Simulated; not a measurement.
# TaTi3N4: further runs on a relaxed guess, part 3 of 3

Aim: for this structure of TaTi3N4, compute bands, density of states and charges, tighten the relaxation and compute its phonons.

DFT PBE, scalar-relativistic, plane waves, PAW. The steps go on from the part before.

## Step 5: Phonons on a q mesh

Contents of input.yaml:

```yaml
crystal:
  lattice:
    - [4.2984320665, 0.0, 0.0]
    - [0.0, 4.2984320665, 0.0]
    - [0.0, 0.0, 4.2984320665]
  atoms:
    - { symbol: Ti, position: [0.0, 0.0, 0.5] }
    - { symbol: Ti, position: [0.5, 0.0, 0.0] }
    - { symbol: Ti, position: [0.0, 0.5, 0.0] }
    - { symbol: Ta, position: [0.5, 0.5, 0.5] }
    - { symbol: "N", position: [0.5, 0.5, 0.0] }
    - { symbol: "N", position: [0.0, 0.5, 0.5] }
    - { symbol: "N", position: [0.5, 0.0, 0.5] }
    - { symbol: "N", position: [0.0, 0.0, 0.0] }
basis:
  ecutwfc: 420
kpoints:
  mp_grid: { grid: [10, 10, 10] }
hamiltonian:
  xc: pbe
scf:
  occupations: { method: fermi_dirac, width: 0.15 }
output:
  eigenvalues: true
phonons:
  method: dfpt
  eigenvectors: true
  qmesh: [2, 2, 2]
  temperatures: { t_max: 1000, t_step: 100 }
  qpath:
    path:
      - [[0.0, 0.0, 0.0], [0.0, 0.5, 0.0], [0.5, 0.5, 0.0], [0.0, 0.0, 0.0], [0.5, 0.5, 0.5], [0.0, 0.5, 0.0]]
      - [[0.5, 0.5, 0.5], [0.5, 0.5, 0.0]]
    npoints: 8
```

The run is started by

```bash
> dft run input.yaml --threads 1 --pin off --max-ram 2560MiB --backend cpu --events-out ev --progress --plain --runs-dir out
```

What it wrote:

```text
Warning: RAYON_NUM_THREADS=1 ignored (pool sized by the plan → 1); use --threads N
band count auto-derived: 44 (N_el = 69.0; filled up to band 35; 43 by the electrons, moments and atoms)
Engine: dft, x86_64-unknown-linux-gnu
Pseudopotentials: kind: paw
Pseudopotential: Ti, paw, valence charge 12, recommended cutoff 420 eV (normal), Ti.paw
Pseudopotential: Ta, paw, valence charge 13, recommended cutoff 420 eV (normal), Ta.paw
Pseudopotential: N, paw, valence charge 5, recommended cutoff 420 eV (normal), N.paw
Functional definition: PBE
  parameter kappa = 0.804
  parameter beta = 0.06672455060314922
  exchange = pbe_x(kappa = kappa, mu = beta*pi^2/3)
  correlation = pbe_c(beta = beta)
Crystal: 8 atoms, lattice volume = 79.420 Å³
Basis set: ecut = 420 eV, 1551 PW (Γ), exchange–correlation on 60×60×60 points (8 copies of the dense FFT grid, shifted against one another)
Bands: 44, of which v1, the nominal top of the filled ones, is band 35 counted from 1 (34 counted from 0)
Symmetry: 48 space group operations
k-points: 56 of 1000
Non-local potential: Ti, projectors of the file, l = 0: 3, l = 1: 2, l = 2: 3, l = 3: 1
Non-local potential: Ta, projectors of the file, l = 0: 3, l = 1: 2, l = 2: 2, l = 3: 1
Non-local potential: N, projectors of the file, l = 0: 2, l = 1: 2, l = 2: 1
PAW form: soft (Blöchl's): semilocal exchange-correlation on the pseudo side does not see the compensation charge
PAW one-centre angular grid: Ti, 590 points (default); XC on 64 Gauss nodes
PAW one-centre angular grid: Ta, 590 points (default); XC on 64 Gauss nodes
PAW one-centre angular grid: N, 110 points (default); XC on 64 Gauss nodes
Initial density: superposition of atomic densities (neutral atoms: chi_scale 0, normalization atom), corrected by the library's trained network
Initial wavefunctions: pseudopotential atomic-orbital guess
Functional: x = pbe(κ = 0.804, μ = 0.2195149727645171), c = pbe(β = 0.06672455060314922)
SCF iter   1: F=—  HF=-18979.642385 eV  |F-HF|=—  |Δ(HF+E_count)|=         —  Δρ=5.43e-3  dr2=3.70e-2  ethr=1.77e-3  ⟨swp⟩=4.6  Hψ=9135  notcnv=0
preconditioner: auto → Kerker (q_TF=auto, 2.665 Å⁻¹)  [metal: Δε(μ)=0.025 eV  Ē_g=8.753 eV  σ=0.150 eV  W_gap=0.04  n_scr=26 (ndim 8)  ℏωp=25.3 eV  f_vac=0.000  D(μ)=3.84/eV (n_scr^D=32)]
SCF iter   2: F=—  HF=-18979.638406 eV  |F-HF|=—  |Δ(HF+E_count)|=   3.98e-3  Δρ=2.28e-3  dr2=7.85e-3  ethr=5.36e-5  ⟨swp⟩=1.0  Hψ=2913  notcnv=0
SCF iter   3: F=—  HF=-18979.637592 eV  |F-HF|=—  |Δ(HF+E_count)|=   8.14e-4  Δρ=4.72e-4  dr2=4.41e-4  ethr=1.14e-5  ⟨swp⟩=2.0  Hψ=2837  notcnv=0
SCF iter   4: F=—  HF=-18979.637513 eV  |F-HF|=—  |Δ(HF+E_count)|=   7.91e-5  Δρ=1.45e-4  dr2=2.58e-5  ethr=6.39e-7  ⟨swp⟩=2.1  Hψ=3124  notcnv=0
SCF iter   5: F=—  HF=-18979.637508 eV  |F-HF|=—  |Δ(HF+E_count)|=   4.82e-6  Δρ=3.35e-5  dr2=6.87e-7  ethr=3.74e-8  ⟨swp⟩=2.1  Hψ=3324  notcnv=0
SCF iter   6: F=—  HF=-18979.637509 eV  |F-HF|=—  |Δ(HF+E_count)|=   8.75e-7  Δρ=7.45e-6  dr2=3.21e-8  ethr=9.96e-10  ⟨swp⟩=2.0  Hψ=3517  notcnv=0
SCF iter   7: F=—  HF=-18979.637509 eV  |F-HF|=—  |Δ(HF+E_count)|=   5.30e-9  Δρ=1.22e-6  dr2=1.23e-9  ethr=4.65e-11  ⟨swp⟩=2.0  Hψ=3449  notcnv=0
SCF iter   8: F=—  HF=-18979.637509 eV  |F-HF|=—  |Δ(HF+E_count)|=  2.62e-10  Δρ=2.89e-7  dr2=7.66e-11  ethr=1.78e-12  ⟨swp⟩=2.3  Hψ=3605  notcnv=0
SCF iter   9: F=-18979.637509 eV  HF=-18979.637509 eV  |F-HF|=3.64e-12  |Δ(HF+E_count)|=  1.09e-11  Δρ=6.54e-8  dr2=2.56e-12  ethr=1.00e-12  ⟨swp⟩=6.2  Hψ=10129  notcnv=0
SCF 1 converged in 9 iterations: F = -18979.637509 eV  dr2 = 2.56e-12
phonons: the bands overlap, so this run is a metal and interpolates without the dipole-dipole term. If the crystal is really an insulator or semiconductor, its LO-TO splitting is missing
NSCF: frozen V_eff on 56 k-points
NSCF: frozen V_eff on 216 k-points
DFPT response loops at q = (0, 0, 0) (fractional): preconditioner auto → Kerker (q_TF=auto, 2.665 Å⁻¹) (partly filled bands, converged f_vac=0.000); β = 1.00, the filter's whole step (`scf.mixing.beta` (0.50) is not read by the response loops under this deck's `scf.mixing.preconditioner`; to damp them name `kerker` or `kerker_dos`, under which they read `scf.mixing.beta`, and type it under 1.00, their step now; both keys bind the ground state too); Broyden in place of MSR1
NSCF: frozen V_eff on 432 k-points
DFPT response loops at q = (0, 0, -0.5) (fractional): mixed as the last ones told, above
phonons.qmesh, q = [0.0000, 0.0000, -0.5000]: its response loops start from zero, take more passes and end by a threshold: the memory limit or budget leaves too little room for the subspace of the ground state's own states beside the solves, or none could be made (phonons.method)
NSCF: frozen V_eff on 432 k-points
DFPT response loops at q = (0, -0.5, -0.5) (fractional): mixed as the last ones told, above
phonons.qmesh, q = [0.0000, -0.5000, -0.5000]: its response loops start from zero, take more passes and end by a threshold: the memory limit or budget leaves too little room for the subspace of the ground state's own states beside the solves, or none could be made (phonons.method)
NSCF: frozen V_eff on 432 k-points
DFPT response loops at q = (-0.5, -0.5, -0.5) (fractional): mixed as the last ones told, above
phonons.qmesh, q = [-0.5000, -0.5000, -0.5000]: its response loops start from zero, take more passes and end by a threshold: the memory limit or budget leaves too little room for the subspace of the ground state's own states beside the solves, or none could be made (phonons.method)
```

It took 47 min on 1 thread of Intel Xeon 6975P-C (Granite Rapids), shared host.

The run hit its time limit, so its numbers aren't used.

## Step 6: Phonons at the zone centre

input.yaml: that of step 5 with these lines changed.

```diff
@@ -27,8 +27 @@
   eigenvectors: true
-  qmesh: [2, 2, 2]
-  temperatures: { t_max: 1000, t_step: 100 }
-  qpath:
-    path:
-      - [[0.0, 0.0, 0.0], [0.0, 0.5, 0.0], [0.5, 0.5, 0.0], [0.0, 0.0, 0.0], [0.5, 0.5, 0.5], [0.0, 0.5, 0.0]]
-      - [[0.5, 0.5, 0.5], [0.5, 0.5, 0.0]]
-    npoints: 8
```

The run is started by

```bash
> dft run input.yaml --threads 1 --pin off --max-ram 2560MiB --backend cpu --events-out ev --progress --plain --runs-dir out
```

What it wrote:

```text
Warning: RAYON_NUM_THREADS=1 ignored (pool sized by the plan → 1); use --threads N
band count auto-derived: 44 (N_el = 69.0; filled up to band 35; 43 by the electrons, moments and atoms)
zone centre: on kpoints.mp_grid the ground state, and the responses unless they are solved on pairs of k-points, stand on 216 of the mesh's 1000 k-points, reduced under 8 symmetry operations, with k and −k counted as one. Each operation leaves every solved displacement unchanged or reverses it
[... 10 set-up lines as earlier in the session ...]
Crystal: 8 atoms, lattice volume = 79.420 Å³
Basis set: ecut = 420 eV, 1551 PW (Γ), exchange–correlation on 60×60×60 points (8 copies of the dense FFT grid, shifted against one another)
Bands: 44, of which v1, the nominal top of the filled ones, is band 35 counted from 1 (34 counted from 0)
[... 1 set-up line as earlier in the session ...]
k-points: 216 of 1000 (irreducible under 8 space group operations)
[... 10 set-up lines as earlier in the session ...]
SCF iter   1: F=—  HF=-18979.642361 eV  |F-HF|=—  |Δ(HF+E_count)|=         —  Δρ=5.43e-3  dr2=3.70e-2  ethr=1.77e-3  ⟨swp⟩=4.5  Hψ=35300  notcnv=0
preconditioner: auto → Kerker (q_TF=auto, 2.665 Å⁻¹)  [metal: Δε(μ)=0.025 eV  Ē_g=8.753 eV  σ=0.150 eV  W_gap=0.04  n_scr=26 (ndim 8)  ℏωp=25.3 eV  f_vac=0.000  D(μ)=3.84/eV (n_scr^D=32)]
SCF iter   2: F=—  HF=-18979.638408 eV  |F-HF|=—  |Δ(HF+E_count)|=   3.95e-3  Δρ=2.27e-3  dr2=7.84e-3  ethr=5.37e-5  ⟨swp⟩=1.0  Hψ=11233  notcnv=0
SCF iter   3: F=—  HF=-18979.637594 eV  |F-HF|=—  |Δ(HF+E_count)|=   8.13e-4  Δρ=4.73e-4  dr2=4.42e-4  ethr=1.14e-5  ⟨swp⟩=2.0  Hψ=10886  notcnv=0
SCF iter   4: F=—  HF=-18979.637514 eV  |F-HF|=—  |Δ(HF+E_count)|=   7.98e-5  Δρ=1.44e-4  dr2=2.58e-5  ethr=6.41e-7  ⟨swp⟩=2.1  Hψ=11957  notcnv=0
SCF iter   5: F=—  HF=-18979.637509 eV  |F-HF|=—  |Δ(HF+E_count)|=   5.45e-6  Δρ=3.38e-5  dr2=6.92e-7  ethr=3.74e-8  ⟨swp⟩=2.1  Hψ=12757  notcnv=0
SCF iter   6: F=—  HF=-18979.637509 eV  |F-HF|=—  |Δ(HF+E_count)|=   3.81e-7  Δρ=7.45e-6  dr2=3.23e-8  ethr=1.00e-9  ⟨swp⟩=2.0  Hψ=13661  notcnv=0
SCF iter   7: F=—  HF=-18979.637509 eV  |F-HF|=—  |Δ(HF+E_count)|=   5.47e-9  Δρ=1.20e-6  dr2=1.13e-9  ethr=4.68e-11  ⟨swp⟩=2.0  Hψ=13286  notcnv=0
SCF iter   8: F=—  HF=-18979.637509 eV  |F-HF|=—  |Δ(HF+E_count)|=  2.95e-10  Δρ=2.73e-7  dr2=7.19e-11  ethr=1.63e-12  ⟨swp⟩=2.6  Hψ=14826  notcnv=0
SCF iter   9: F=-18979.637509 eV  HF=-18979.637509 eV  |F-HF|=3.64e-12  |Δ(HF+E_count)|=  7.28e-12  Δρ=5.90e-8  dr2=1.85e-12  ethr=1.00e-12  ⟨swp⟩=6.2  Hψ=38798  notcnv=0
SCF 1 converged in 9 iterations: F = -18979.637509 eV  dr2 = 1.85e-12
DFPT response loops at Γ: preconditioner auto → Kerker (q_TF=auto, 2.665 Å⁻¹) (partly filled bands, converged f_vac=0.000); β = 1.00, the filter's whole step (`scf.mixing.beta` (0.50) is not read by the response loops under this deck's `scf.mixing.preconditioner`; to damp them name `kerker` or `kerker_dos`, under which they read `scf.mixing.beta`, and type it under 1.00, their step now; both keys bind the ground state too); Broyden in place of MSR1
the run's response loops start from zero, take more passes and end by a threshold: the memory limit or budget leaves too little room for the subspace of the ground state's own states beside the solves, or none could be made (phonons.method)
SCF converged after 9 iterations
Free energy (F): -18979.637509 eV
Harris-Foulkes:  -18979.637509 eV  (|F-HF|=3.64e-12)
Internal energy: -18979.360665 eV  (E = F + TS)
E sigma→0 (E₀):  -18979.499087 eV
Entropy (-TS):   -0.276845 eV (-34.606 meV/atom)
Fermi energy:    18.157436 eV
--- Per-component energies (eV) ---
  E_band       = -330.403440
  E_kinetic    = 1718.569376
  E_local      = -2986.645256  (includes V_loc(G=0)·N_el)
  E_nonlocal   = 215.600526
  E_hartree    = 1153.974831
  E_xc         = -758.830631
  E_vxc        = -886.042375  (∫ρ·V_xc dr)
  E_paw        = -12047.173234  (= ΣΔE_a)
  E_vpaw       = -699.836250  (= ΣTr[D̂ρ^β])
  E_aug_tail   = 0.000819  (compensation charges beyond the density's cutoff)
  E_ewald      = -6274.857097
  E_smearing   = -0.276845  (= −TS)
  E_closure    = 0.000000  (closes the sum)
  Σ components = -18979.637509   (vs F -18979.637509, Δ=0.00e0)
--- Band table (eV; the first three rows and the last of 216) ---
  k-point 0: bands = ["-51.0499", "-39.6778", "-39.5956", "-39.5956", "-17.7040", "-17.7040", "-17.7040", "-16.1012", "-16.1012", "-16.1012", "-15.9280", "-15.9280", "-15.9280", "-15.7777", "-15.7777", "-15.7777", "0.5452", "1.7312", "1.7312", "2.4809", "12.1200", "12.1200", "12.1200", "14.3741", "14.3741", "14.3741", "14.4676", "14.4676", "14.4676", "14.6681", "14.6681", "14.6681", "15.6826", "15.6826", "15.6826", "17.2960", "17.2960", "17.2960", "18.6505", "18.6505", "19.6477", "19.9411", "19.9411", "20.3782"]
  k-point 1: bands = ["-51.0499", "-39.6761", "-39.5974", "-39.5956", "-17.7040", "-17.7024", "-17.7024", "-16.0980", "-16.0980", "-16.0973", "-15.9299", "-15.9294", "-15.9294", "-15.7891", "-15.7815", "-15.7815", "0.6131", "1.7674", "1.7721", "2.5095", "11.9973", "12.1162", "12.1162", "13.7967", "13.7967", "14.1411", "14.2974", "14.5157", "14.5284", "14.5284", "15.1759", "15.2797", "15.2797", "15.5112", "15.5112", "17.2109", "17.5471", "17.5471", "18.6767", "19.1067", "19.7170", "20.0660", "20.1428", "20.3604"]
  k-point 2: bands = ["-51.0499", "-39.6710", "-39.6025", "-39.5955", "-17.7039", "-17.6983", "-17.6983", "-16.0892", "-16.0892", "-16.0848", "-15.9349", "-15.9329", "-15.9329", "-15.8211", "-15.7918", "-15.7918", "0.8014", "1.8640", "1.8740", "2.5895", "11.6878", "12.1091", "12.1091", "13.2585", "13.2585", "13.4303", "13.5984", "14.2688", "14.4869", "14.4869", "14.6560", "15.1847", "15.1847", "16.1450", "16.1450", "16.9756", "18.1007", "18.1007", "18.7529", "19.6831", "19.8600", "20.2756", "20.2756", "20.3796"]
  k-point 215: bands = ["-51.0495", "-39.6224", "-39.6224", "-39.6224", "-17.7614", "-17.7614", "-17.7614", "-16.2869", "-16.0740", "-16.0740", "-16.0740", "-15.7936", "-15.7936", "-15.7936", "-15.7708", "-15.7708", "3.0974", "3.0974", "3.0974", "3.5324", "9.0001", "9.5956", "9.5956", "9.5956", "11.1713", "11.1713", "12.4484", "12.4484", "12.4484", "12.5915", "12.5915", "12.5915", "19.6362", "19.6362", "19.6926", "19.6926", "19.6926", "19.9780", "19.9780", "19.9780", "20.0497", "20.9973", "20.9973", "20.9973"]
--- Phonons (Γ-DFPT): 6 representative perturbations + reference, on 216 of 1000 k-points (Σ response iterations 44) ---
  k mesh reduced under 8 symmetry operations, with k and −k counted as one. Each operation leaves every solved displacement unchanged or reverses it
  ASR residual: 1.343e-3 → 0.000e0 eV/Å²; symmetrization residual: 9.726e-6 eV/Å²
  ASR residual per site (eV/Å²): 1.34e-3 1.34e-3 1.34e-3 4.05e-4 1.64e-4 1.64e-4 1.64e-4 6.89e-5
  Γ frequencies (cm⁻¹): 0.00 0.00 0.00 160.33 160.33 160.33 224.82 224.82 224.82 236.34 236.34 236.34 471.43 471.43 471.43 502.96 502.96 502.96 504.06 504.06 504.06 548.01 548.01 548.01
  non-analytic LO–TO correction: not included (Born effective charges unavailable; polar crystals: no LO–TO splitting at Γ)
```

Run time: 9.9 min. Hardware: 1 thread of Intel Xeon 6975P-C (Granite Rapids), shared host; peak memory 2.2 GiB.

Optical levels at the zone centre, without the three acoustic modes (i: imaginary):

```
cm⁻¹   meV  modes
 160  19.9      3
 225  27.9      3
 236  29.3      3
 471  58.4      3
 503  62.4      3
 504  62.5      3
 548  67.9      3
```

Displacements in the lowest optical mode (160 cm⁻¹), eigenvector over the root of the mass, scaled so that the longest move is 1. It is one member of a degenerate level, so its direction within the level is arbitrary.

```
atom      x      y      z
 Ti1   0.08   0.20  -0.98
 Ti2   0.11   0.20  -0.73
 Ti3   0.08   0.26  -0.73
 Ta4  -0.08  -0.21   0.76
  N5   0.06   0.15   0.36
  N6  -0.04   0.15  -0.56
  N7   0.06  -0.10  -0.56
  N8   0.08   0.20  -0.73
```

Displacements in the highest mode (548 cm⁻¹), eigenvector over the root of the mass, scaled so that the longest move is 1. It is one member of a degenerate level, so its direction within the level is arbitrary.

```
atom     x      y      z
 Ti1  0.00   0.00   0.00
 Ti2  0.00   0.00   0.03
 Ti3  0.00   0.00   0.03
 Ta4  0.00  -0.01  -0.05
  N5  0.00  -0.04   1.00
  N6  0.00  -0.04  -0.26
  N7  0.00   0.14  -0.26
  N8  0.00   0.00   0.00
```

## Step 7: Results

This closing draws on all 3 parts.

```
                 quantity                                   value
                      gap                            none (metal)
states at the Fermi level                    3.53 per eV per cell
            Bader charges  Ti +1.70, Ta +2.08, N -1.80 to -1.76 e
       optical modes at Γ                         160 to 548 cm⁻¹
```

In words: Bands cross the Fermi level: a metal at this level of theory. Of the projected weight within 0.25 eV of the Fermi level, the largest part is Ti 3d (71 %). Charge transfer between the atoms is strong (Bader charges up to 2.1 e). All optical modes at Γ are real, so no distortion that keeps the cell lowers the energy to second order; that says nothing of other wave vectors. Spin-orbit coupling is left out, which matters for the bands of Ta. The final runs have no spin polarisation, so no magnetic state was tried and one may lie lower. In a metal such response values depend on mesh and smearing, which were not converged here.
